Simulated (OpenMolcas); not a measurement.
# A OpenMolcas job on CH3BFN (SMILES FC1BN1)

Wanted: the vertical excitations of CH3BFN.

The calculation is run with OpenMolcas 26.06.

**1. The structure to begin with**

CH3BFN: 7 atoms, total charge 0, spin state singlet. As SMILES, `FC1BN1`. Geometry: relaxed at GFN2-xTB.

Bond lengths: F1–C2 1.392 Å, C2–B3 1.545 Å, C2–N4 1.425 Å, B3–N4 1.352 Å, C2–H5 1.088 Å, B3–H6 1.148 Å, N4–H7 1.002 Å. Some angles: F1–C2–B3 120.6°, F1–C2–N4 114.6°, B3–C2–N4 54.0°, C2–B3–N4 58.5°, C2–N4–B3 67.6°, F1–C2–H5 106.9°, B3–C2–H5 130.3°, N4–C2–H5 118.9°, C2–B3–H6 156.6°, N4–B3–H6 144.8°.

**2. The input as written**

File step12.input:

```
&GATEWAY
  Coord
  7
  bohr
  F     -1.30544170    -3.09678869    -0.63817941
  C     -1.18158905    -0.48104868    -0.38221601
  B      0.47568186     0.73147519     1.69385601
  N      1.27596198     0.56508480    -0.72726110
  H     -2.75308530     0.29848224    -1.45501353
  H      1.01395145     1.35661549     3.70014044
  H      2.47450187     0.62616075    -2.19132641
  Basis = ANO-RCC-VDZP
  Group = NoSym
  RICD

&SEWARD

&RASSCF
  FileOrb = $CurrDir/step2.RasOrb
  Spin = 1
  Nactel = 2 0 0
  Inactive = 14
  Ras2 = 2
  CIRoot = 6 6 1
  OrbListing = Nothing

&CASPT2
  Multistate = all
```

The run is started by

```console
$ export MOLCAS_MEM=1860
$ pymolcas step12.input > step12.log
```

Standard output:

```text
--- Start Module: gateway ---

                                              &GATEWAY

                       available to each process: 1.9 GB of memory, 1 thread

++    Symmetry information:
      ---------------------

                    Character Table for C1

                             E
                    a        1  x, y, xy, Rz, z, xz, Ry, yz, Rx, I
--

++    Basis set information:
      ----------------------

      Basis set label: F.ANO-RCC...3S2P1D.

      Electronic valence basis set:
      ------------------
      Associated Effective Charge   9.000000 au
      Associated Actual Charge      9.000000 au
      Nuclear Model: Point charge

      Shell  nPrim  nBasis  Cartesian Spherical Contaminant
         s      14       3        X
         p       9       2        X
         d       4       1                 X

      Basis set label: C.ANO-RCC...3S2P1D.

      Electronic valence basis set:
      ------------------
      Associated Effective Charge   6.000000 au
      Associated Actual Charge      6.000000 au
      Nuclear Model: Point charge

      Shell  nPrim  nBasis  Cartesian Spherical Contaminant
         s      14       3        X
         p       9       2        X
         d       4       1                 X

      Basis set label: B.ANO-RCC...3S2P1D.

[... 178 lines left out ...]
      Nuclear repulsion energy =  106.39999381
[... 15 lines left out ...]
++    Orbital specifications:
      -----------------------

      Symmetry species                           1
                                                 a
      Frozen orbitals                            0
      Inactive orbitals                         14
      Active orbitals                            2
      RAS1 orbitals                              0
      RAS2 orbitals                              2
      RAS3 orbitals                              0
      Secondary orbitals                        55
      Deleted orbitals                           0
      Number of basis functions                 71
--

++    CI expansion specifications:
      ----------------------------

      Number of CSFs                             3
      Number of spin combinations                3
      Number of determinants                     4
      Number of root(s) required                 6
      Root chosen for geometry opt.              6
      CI roots used                              1     2     3     4     5     6
      weights                                0.167 0.167 0.167 0.167 0.167 0.167
      highest root included in the CI            6
      max. size of the explicit Hamiltonian      3
--
 ************ ERROR ***********
  You can't ask for more roots
  than there are configurations
 ******************************

--- Stop Module: rasscf /rc=_RC_INPUT_ERROR_ ---

.####################.
.# User input error #.
.####################.

    Timing: Wall=2.16 User=1.88 System=0.28
```

Wall time 2.4 s (1 thread of Arm Neoverse V2, shared host).

**3. Diagnosis**

The job stopped with an error part of the way.

The log says `You can't ask for more roots`. The cause is that more states are asked for than the space holds.
